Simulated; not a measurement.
# Ti3Ge2: the cost of one run

Method: DFT PBE, scalar-relativistic, plane waves, PAW.

2 further runs of the same task are left out: 1 that didn't finish, 1 set aside as unsound or not needed. Runs told in other sessions of the task aren't counted.

### 1 The starting structure

Symmetry: Pn-3m, No. 224, cubic system. The conventional cell has a = 5.702 Å, b = 5.702 Å, c = 5.702 Å, α = 90.00°, β = 90.00°, γ = 90.00°. Around Ti (site symmetry -42m) lie 4 Ge at 2.47 Å. Ge (site symmetry -3m) is surrounded by 6 Ti at 2.47 Å.

Coordinates:

```
Ti Ge
1.0
     5.70200    0.00000    0.00000
     0.00000    5.70200    0.00000
     0.00000    0.00000    5.70200
Ti Ge
6 4
Direct
  0.00000 0.50000 0.50000
  0.00000 0.50000 0.00000
  0.50000 0.00000 0.50000
  0.00000 0.00000 0.50000
  0.50000 0.00000 0.00000
  0.50000 0.50000 0.00000
  0.25000 0.25000 0.25000
  0.25000 0.75000 0.75000
  0.75000 0.75000 0.25000
  0.75000 0.25000 0.75000
```

Recipe of the guess: species swapped into a database cell of Mg3P2 (Pn-3m, No. 224), with Ti on the Mg sites and Ge on the P sites. Its size is a rough estimate.

### 2 A first look at the guess

Contents of input.yaml:

```yaml
crystal:
  lattice:
    - [5.70199719, 0.0, 0.0]
    - [0.0, 5.70199719, 0.0]
    - [0.0, 0.0, 5.70199719]
  atoms:
    - { symbol: Ti, position: [0.0, 0.5, 0.5] }
    - { symbol: Ti, position: [0.0, 0.5, 0.0] }
    - { symbol: Ti, position: [0.5, 0.0, 0.5] }
    - { symbol: Ti, position: [0.0, 0.0, 0.5] }
    - { symbol: Ti, position: [0.5, 0.0, 0.0] }
    - { symbol: Ti, position: [0.5, 0.5, 0.0] }
    - { symbol: Ge, position: [0.25, 0.25, 0.25] }
    - { symbol: Ge, position: [0.25, 0.75, 0.75] }
    - { symbol: Ge, position: [0.75, 0.75, 0.25] }
    - { symbol: Ge, position: [0.75, 0.25, 0.75] }
basis:
  ecutwfc: 420
kpoints:
  mp_grid: { grid: [4, 4, 4] }
hamiltonian:
  xc: pbe
scf:
  occupations: { method: gaussian, width: 0.1 }
  lower_state_search: "off"
output:
  forces: true
  stress: true
  eigenvalues: true
```

Launch:

```sh
$ dft run input.yaml --threads 1 --pin off --max-ram 2560MiB --backend cpu --events-out ev --progress --plain --runs-dir out
```

What time and memory should one allow on 1 thread of AMD EPYC (Zen 3), shared host?

About 19 s, with a peak of 0.51 GiB.
